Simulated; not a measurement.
# Cr3Cl: which structure is lowest, part 3 of 4

Aim: relax 2 candidate structures of Cr3Cl by the same steps and rank them by energy.

DFT PBE, scalar-relativistic, plane waves, PAW. Earlier steps stand in the parts before.

## (5) Coarse relaxation (candidate B)

File input.yaml:

```yaml
crystal:
  lattice:
    - [-1.9004236704, 1.9004236704, 4.2451022249]
    - [1.9004236704, -1.9004236704, 4.2451022249]
    - [1.9004236704, 1.9004236704, -4.2451022249]
  atoms:
    - { symbol: Cr, position: [0.5, 0.5, 0.0], spin: -3.5 }
    - { symbol: Cr, position: [0.25, 0.75, 0.5], spin: 3.67 }
    - { symbol: Cr, position: [0.75, 0.25, 0.5], spin: 3.67 }
    - { symbol: Cl, position: [0.0, 0.0, 0.0] }
basis:
  ecutwfc: 420
kpoints:
  mp_grid: { grid: [6, 6, 6] }
hamiltonian:
  xc: pbe
scf:
  occupations: { method: gaussian, width: 0.1 }
  lower_state_search: "off"
output:
  forces: true
  stress: true
  eigenvalues: true
  populations: true
magnetization:
  spin_polarized: true
relax:
  adjacent_minimum: "off"
  f_tol: 0.04
  max_steps: 70
  cell: { stress_tol: 0.4 }
```

Command:

```
dft run input.yaml --threads 1 --pin off --max-ram 2560MiB --backend cpu --events-out ev --progress --plain --runs-dir out
```

Standard output:

```text
Warning: RAYON_NUM_THREADS=1 ignored (pool sized by the plan → 1); use --threads N
Engine: dft, aarch64-unknown-linux-gnu
Pseudopotentials: kind: paw
Pseudopotential: Cr, paw, valence charge 14, recommended cutoff 420 eV (normal), Cr.paw
Pseudopotential: Cl, paw, valence charge 7, recommended cutoff 420 eV (normal), Cl.paw
Functional definition: PBE
  parameter kappa = 0.804
  parameter beta = 0.06672455060314922
  exchange = pbe_x(kappa = kappa, mu = beta*pi^2/3)
  correlation = pbe_c(beta = beta)
Crystal: 4 atoms, lattice volume = 61.327 Å³
Basis set: ecut = 420 eV, 1203 PW (Γ), exchange–correlation on 72×72×72 points (8 copies of the dense FFT grid, shifted against one another)
Bands: 36, of which v1, the nominal top of the filled ones, is band 25 counted from 1 (24 counted from 0)
Symmetry: 16 space group operations
Space group: I4/mmm (ITA 139), of the structure as read, at distance tolerance 3.9e-5 Å
Magnetic group: BNS 139.531 (UNI 1191), of the structure as read, at distance tolerance 3.9e-5 Å
k-points: 30 of 216
Non-local potential: Cr, projectors of the file, l = 0: 3, l = 1: 2, l = 2: 3, l = 3: 1
Non-local potential: Cl, projectors of the file, l = 0: 2, l = 1: 2, l = 2: 2
PAW form: soft (Blöchl's): semilocal exchange-correlation on the pseudo side does not see the compensation charge
PAW one-centre angular grid: Cr, 590 points (default); XC on 64 Gauss nodes
PAW one-centre angular grid: Cl, 110 points (default); XC on 64 Gauss nodes
Initial density: superposition of atomic densities (chi_scale 0.1, normalization cell, long waves kept (reshape's long-wave potential 0.01 eV rms))
Starting moments: Σ|m| = 10.84 μB on 3 of 4 sites
Initial wavefunctions: pseudopotential atomic-orbital guess
Functional: x = pbe(κ = 0.804, μ = 0.2195149727645171), c = pbe(β = 0.06672455060314922)
SCF iter   1: F=—  HF=-11212.852814 eV  |F-HF|=—  |Δ(HF+E_count)|=         —  Δρ=7.15e-2 (↑5.86e-2 ↓7.15e-2)  dr2=2.16e1  dr2_m=1.72e-1  M=3.879 μB ∫|m|=9.642 μB  β_m=0.30  ethr=3.10e-3  ⟨swp⟩=4.8  Hψ=7046  notcnv=0
preconditioner: auto → Kerker (q_TF=auto, 2.628 Å⁻¹)  [metal: Δε(μ)=0.041 eV  Ē_g=6.596 eV  σ=0.100 eV  W_gap=0.22  n_scr=14 (ndim 8)  ℏωp=23.7 eV  f_vac=0.000  D(μ)=3.93/eV (n_scr^D=36)]
spin=Collinear: Kerker preconditioning applied to the charge; magnetization (m = ρ↑ − ρ↓) channel mixes plain (no charge-response kernel on spin).
SCF iter   2: F=—  HF=-11211.026171 eV  |F-HF|=—  |Δ(HF+E_count)|=    1.83e0  Δρ=6.00e-2 (↑6.00e-2 ↓5.51e-2)  dr2=1.03e1  dr2_m=2.87e-1  M=3.101 μB ∫|m|=9.601 μB  β_m=0.30  ethr=3.10e-3  ⟨swp⟩=2.0  Hψ=3869  notcnv=0  defer=181
Mixer restart at iter 2: flushing history
spin-set hold released at iteration 2 (the charge has settled, or the pull on large starting moments outlasts its swing): the magnetisation degrees of freedom join the quasi-Newton model from the next iteration; the mixer history was flushed
SCF iter   3: F=—  HF=-11210.308222 eV  |F-HF|=—  |Δ(HF+E_count)|=   7.18e-1  Δρ=5.98e-2 (↑4.41e-2 ↓5.98e-2)  dr2=1.07e1  dr2_m=2.46e-1  M=4.017 μB ∫|m|=9.726 μB  β_m=0.26  ethr=3.10e-3  ⟨swp⟩=2.7  Hψ=4058  notcnv=0  defer=176
SCF iter   4: F=—  HF=-11209.775900 eV  |F-HF|=—  |Δ(HF+E_count)|=   5.32e-1  Δρ=2.52e-2 (↑2.19e-2 ↓2.52e-2)  dr2=2.44e0  dr2_m=4.71e-2  M=3.485 μB ∫|m|=9.970 μB  β_m=0.29  ethr=3.10e-3  ⟨swp⟩=2.1  Hψ=3192  notcnv=0  defer=191
SCF iter   5: F=—  HF=-11209.306319 eV  |F-HF|=—  |Δ(HF+E_count)|=   4.70e-1  Δρ=1.53e-2 (↑1.03e-2 ↓1.53e-2)  dr2=6.27e-1  dr2_m=2.95e-2  M=3.637 μB ∫|m|=10.259 μB  β_m=0.50  ethr=3.10e-3  ⟨swp⟩=2.0  Hψ=3057  notcnv=0  defer=193
SCF iter   6: F=—  HF=-11209.161894 eV  |F-HF|=—  |Δ(HF+E_count)|=   1.44e-1  Δρ=5.61e-3 (↑5.58e-3 ↓5.61e-3)  dr2=6.19e-2  dr2_m=6.80e-3  M=3.783 μB ∫|m|=10.531 μB  β_m=0.54  ethr=1.28e-3  ⟨swp⟩=2.0  Hψ=3202  notcnv=0  defer=179
SCF iter   7: F=—  HF=-11209.156679 eV  |F-HF|=—  |Δ(HF+E_count)|=   5.21e-3  Δρ=4.68e-3 (↑4.68e-3 ↓2.92e-3)  dr2=8.21e-3  dr2_m=6.54e-3  M=3.807 μB ∫|m|=10.692 μB  β_m=0.54  ethr=1.26e-4  ⟨swp⟩=2.3  Hψ=3314  notcnv=0  defer=179
SCF iter   8: F=—  HF=-11209.158789 eV  |F-HF|=—  |Δ(HF+E_count)|=   2.11e-3  Δρ=1.97e-3 (↑1.97e-3 ↓1.90e-3)  dr2=1.13e-3  dr2_m=1.64e-3  M=3.826 μB ∫|m|=10.756 μB  β_m=0.77  ethr=1.67e-5  ⟨swp⟩=2.3  Hψ=2757  notcnv=0  defer=179
SCF iter   9: F=—  HF=-11209.160732 eV  |F-HF|=—  |Δ(HF+E_count)|=   1.94e-3  Δρ=1.08e-3 (↑1.08e-3 ↓6.62e-4)  dr2=2.82e-4  dr2_m=3.65e-4  M=3.871 μB ∫|m|=10.833 μB  β_m=0.88  ethr=2.30e-6  ⟨swp⟩=2.1  Hψ=3211  notcnv=0  defer=179
SCF iter  10: F=—  HF=-11209.161119 eV  |F-HF|=—  |Δ(HF+E_count)|=   3.87e-4  Δρ=3.41e-4 (↑2.37e-4 ↓3.41e-4)  dr2=7.10e-5  dr2_m=4.03e-5  M=3.895 μB ∫|m|=10.876 μB  β_m=0.94  ethr=5.75e-7  ⟨swp⟩=2.0  Hψ=3174  notcnv=0  defer=179
SCF iter  11: F=—  HF=-11209.161162 eV  |F-HF|=—  |Δ(HF+E_count)|=   4.24e-5  Δρ=1.89e-4 (↑9.65e-5 ↓1.89e-4)  dr2=2.52e-5  dr2_m=5.91e-6  M=3.908 μB ∫|m|=10.896 μB  β_m=0.97  ethr=1.45e-7  ⟨swp⟩=2.0  Hψ=2763  notcnv=0  defer=179
SCF iter  12: F=—  HF=-11209.161163 eV  |F-HF|=—  |Δ(HF+E_count)|=   1.03e-6  Δρ=9.22e-5 (↑9.22e-5 ↓5.49e-5)  dr2=1.38e-5  dr2_m=8.54e-7  M=3.911 μB ∫|m|=10.897 μB  β_m=0.96  ethr=5.15e-8  ⟨swp⟩=1.9  Hψ=2309  notcnv=0  defer=179
SCF iter  13: F=—  HF=-11209.161162 eV  |F-HF|=—  |Δ(HF+E_count)|=   5.80e-7  Δρ=2.84e-5 (↑1.03e-5 ↓2.84e-5)  dr2=6.00e-7  dr2_m=9.47e-8  M=3.910 μB ∫|m|=10.897 μB  β_m=0.95  ethr=2.82e-8  ⟨swp⟩=1.1  Hψ=1983  notcnv=0  defer=179
SCF iter  14: F=-11209.161162 eV  HF=-11209.161162 eV  |F-HF|=8.43e-9  |Δ(HF+E_count)|=   1.27e-8  Δρ=3.84e-6 (↑3.84e-6 ↓2.84e-6)  dr2=2.12e-8  dr2_m=1.62e-9  M=3.910 μB ∫|m|=10.897 μB  ethr=2.04e-10  ⟨swp⟩=7.3  Hψ=8566  notcnv=0
SCF 1 converged in 14 iterations: F = -11209.161162 eV  dr2 = 2.12e-8
relax step   1: F+E_penalty+E_count = -11209.16116221 eV  Δ(F+E_penalty+E_count) = +0.000e0 eV  max|allowed force component| = 2.862e-17 eV/Å  Δτ_max = 0.0000 Å  P = +4.033 GPa  Ω = 61.327 Å³  (14 SCF iters, dr2 threshold 1.00e-7 eV, accepted)
[... from here on, the SCF cycles and remarks between the steps are left out ...]
relax step   2: F+E_penalty+E_count = -11209.32792286 eV  Δ(F+E_penalty+E_count) = -1.668e-1 eV  max|allowed force component| = 2.342e-17 eV/Å  Δτ_max = 0.0000 Å  P = +0.933 GPa  Ω = 63.310 Å³  energy of the carried Pulay correction = -3.891e-4 eV  (12 SCF iters, dr2 threshold 4.00e-7 eV, accepted)
relax step   3: F+E_penalty+E_count = -11209.37648515 eV  Δ(F+E_penalty+E_count) = -4.856e-2 eV  max|allowed force component| = 1.388e-17 eV/Å  Δτ_max = 0.0000 Å  P = -0.444 GPa  Ω = 63.365 Å³  energy of the carried Pulay correction = -3.599e-4 eV  (8 SCF iters, dr2 threshold 4.00e-7 eV, accepted)
relax step   4: F+E_penalty+E_count = -11209.38059618 eV  Δ(F+E_penalty+E_count) = -4.111e-3 eV  max|allowed force component| = 2.168e-17 eV/Å  Δτ_max = 0.0000 Å  P = +0.222 GPa  Ω = 62.288 Å³  energy of the carried Pulay correction = -1.160e-4 eV  (8 SCF iters, dr2 threshold 4.00e-7 eV, accepted)
relax step   5: F+E_penalty+E_count = -11209.38408885 eV  Δ(F+E_penalty+E_count) = -3.493e-3 eV  max|allowed force component| = 4.163e-17 eV/Å  Δτ_max = 0.0000 Å  P = +0.398 GPa  Ω = 62.288 Å³  stress off target by 5.37e-1 GPa  SCF on the basis re-selected at this cell (its energy is not comparable with the rows above)  (7 SCF iters)
relax step   6: F+E_penalty+E_count = -11209.38478769 eV  Δ(F+E_penalty+E_count) = -6.988e-4 eV  max|allowed force component| = 1.041e-17 eV/Å  Δτ_max = 0.0000 Å  P = +0.074 GPa  Ω = 62.626 Å³  energy of the carried Pulay correction = -7.227e-5 eV  (7 SCF iters, dr2 threshold 4.00e-7 eV, accepted)
relax step   7: F+E_penalty+E_count = -11209.38485141 eV  Δ(F+E_penalty+E_count) = -6.372e-5 eV  max|allowed force component| = 1.388e-17 eV/Å  Δτ_max = 0.0000 Å  P = +0.073 GPa  Ω = 62.626 Å³  stress off target by 1.10e-1 GPa  SCF on the basis re-selected at this cell (its energy is not comparable with the rows above)  (5 SCF iters)
basis re-selected at this cell: Δ(F+E_penalty+E_count) = -6.372e-5 eV, ΔP = -0.001 GPa vs the last step (what re-selecting the basis moved, of the pressure what is left beyond the Pulay correction that the steps carried, after the strain that the cell walked since its last selection, with what the two solves' SCF thresholds leave and, on support functions, any second-order correction that the steps lacked; it is no measure of the basis error at this ecutwfc). The dense FFT grid was sized anew with the basis: this SCF ran on 36×36×36 points, the steps before it on 32×32×32, so part of this shift can come from that change (see relax.cell in the input reference). This SCF's stress stands 1.10e-1 GPa from its target on what of the cell is left free (relax.cell.stress_tol is 4.00e-1 GPa) and its largest allowed force component is 1.39e-17 eV/Å (relax.f_tol is 4.00e-2 eV/Å): within both
SCF converged after 5 iterations
Magnetization: 3.6710 μB (26.3355 up, 22.6645 down)
Absolute magnetization: 10.6177 μB (∫|ρ↑−ρ↓|, with the PAW one-centre terms)
Spin contamination: 3.0886 ħ² per cell (⟨S²⟩ above its minimum at these occupations)
Per-site moments (μB) at R_I (Å): [(-3.203919223959374, 1.149636872421675), (3.3059394843275376, 1.149636872421675), (3.305939484327538, 1.149636872421675), (0.02492405225276866, 1.1496368724216752)]
Free energy (F): -11209.384851 eV
Harris-Foulkes:  -11209.384851 eV  (|F-HF|=9.09e-12)
Internal energy: -11209.372808 eV  (E = F + TS)
E sigma→0 (E₀):  -11209.378830 eV
Entropy (-TS):   -0.012043 eV (-3.011 meV/atom)
Fermi energy:    13.207688 eV
--- Per-component energies (eV) ---
  E_band       = -634.999636
  E_kinetic    = 1187.941936
  E_local      = -4796.163983  (includes V_loc(G=0)·N_el)
  E_nonlocal   = 283.125296
  E_hartree    = 2037.551605
  E_xc         = -521.068065
  E_vxc        = -649.549655  (∫ρ·V_xc dr)
  E_paw        = -4257.791987  (= ΣΔE_a)
  E_vpaw       = -735.457365  (= ΣTr[D̂ρ^β])
  E_aug_tail   = 0.001190  (compensation charges beyond the density's cutoff)
  E_ewald      = -5142.968800
  E_smearing   = -0.012043  (= −TS)
  E_closure    = -0.000000  (closes the sum)
  Σ components = -11209.384851   (vs F -11209.384851, Δ=0.00e0)
--- Forces (eV/Å), atoms counted from 1 ---
  atom   1  Cr     0.00000000     0.00000000     0.00000000
  atom   2  Cr     0.00000000     0.00000000     0.00000000
  atom   3  Cr    -0.00000000    -0.00000000     0.00000000
  atom   4  Cl     0.00000000     0.00000000     0.00000000
  max |Σ_I F_I| component: 3.47e-18 eV/Å
--- Stress (GPa, compression-positive) ---
        0.109619      -0.000000       0.000000
       -0.000000       0.109619       0.000000
        0.000000       0.000000      -0.001151
  P = ⅓ Tr σ = 0.0727 GPa (0.727 kbar)
--- Band table (eV; the first three rows and the last of 60) ---
  k-point 0 ↑: bands = ["-59.2093", "-59.1781", "-55.9925", "-30.6601", "-30.6601", "-30.5742", "-30.5430", "-30.5214", "-30.5214", "-27.4750", "-27.3687", "-27.3687", "-4.6253", "6.7165", "6.9666", "6.9666", "8.6801", "10.5624", "10.7824", "11.3252", "12.5016", "12.5016", "12.7195", "12.7195", "12.8657", "12.9551", "13.3451", "13.8348", "13.8348", "13.9721", "15.1688", "15.5447", "18.8336", "18.8336", "19.0552", "19.7575"]
[... 3 lines left out ...]
--- Relaxed structure (5 steps of the walk, 5 accepted, 2 SCFs on fresh bases) ---
  F+E_penalty+E_count = -11209.38485141 eV   max|allowed force component| = 1.388e-17 eV/Å   (the final SCF, on the basis selected at the relaxed cell)
  cell:  # Å, volume = 62.6265 Å³
    - [-2.0180841055523353, 2.0180841055523353, 3.844318957955805]
    - [2.0180841055523353, -2.0180841055523353, 3.844318957955805]
    - [2.0180841055523353, 2.0180841055523353, -3.844318957955805]
  atoms:
    - { symbol: Cr, position: [0.49999999999999994, 0.49999999999999994, 6.795373695425553e-35] }
    - { symbol: Cr, position: [0.25, 0.75, 0.5] }
    - { symbol: Cr, position: [0.75, 0.25, 0.5] }
    - { symbol: Cl, position: [4.4495416596435304e-35, -1.1458773775322129e-34, -6.823151271943161e-35] }
--- Löwdin populations: 4 sites ---
  site symbol       q [e]    m [muB]
     0     Cr     13.8055    -3.6832
     1     Cr     13.8127     3.6714
     2     Cr     13.8127     3.6714
     3     Cl      7.1715     0.0353
  spilling = 0.008113 (of n_electrons = 49.000000)
```

Run time: 56 s. Hardware: 1 thread of Arm Neoverse V2, shared host; peak memory 0.43 GiB.

Step by step:

| step | energy from step 1 (eV/cell) | largest force component (eV/Å) | pressure (GPa) | volume (Å³) |
| --- | --- | --- | --- | --- |
| 1 | 0.0000 | 0.0000 | 4.03 | 61.33 |
| 2 | -0.1668 | 0.0000 | 0.93 | 63.31 |
| 3 | -0.2153 | 0.0000 | -0.44 | 63.37 |
| 4 | -0.2194 | 0.0000 | 0.22 | 62.29 |
| 5 | -0.2229 | 0.0000 | 0.40 | 62.29 |
| 6 | -0.2236 | 0.0000 | 0.07 | 62.63 |
| 7 | -0.2237 | 0.0000 | 0.07 | 62.63 |

Step 1 is the start. Steps 5, 7 each repeat the geometry before them on a plane-wave basis chosen anew, so the energy can jump there without any move.

Lengths and angles in the start's conventional setting:

|  | before | after | change |
| --- | --- | --- | --- |
| a (Å) | 3.801 | 4.036 | +6.2 % |
| b (Å) | 3.801 | 4.036 | +6.2 % |
| c (Å) | 8.490 | 7.689 | -9.4 % |
| volume (Å³/atom) | 15.33 | 15.66 | +2.1 % |
| shortest distance (Å) | 2.688 | 2.787 | +3.7 % |
| space group (0.01 Å) | I4/mmm | I4/mmm | same |

Forces and stress were held to the start's 16 operations: a distortion of lower symmetry was not tested.

By site:

```csv
atom,moment in the atom's sphere (μB),Löwdin electrons
Cr1,-3.20,13.81
Cr2,3.31,13.81
Cr3,3.31,13.81
Cl4,0.02,7.17
```

The Löwdin counts miss 0.40 of the 49 electrons, which the atomic orbitals do not span, so they are no charges.

(Continued in part 4 of 4.)
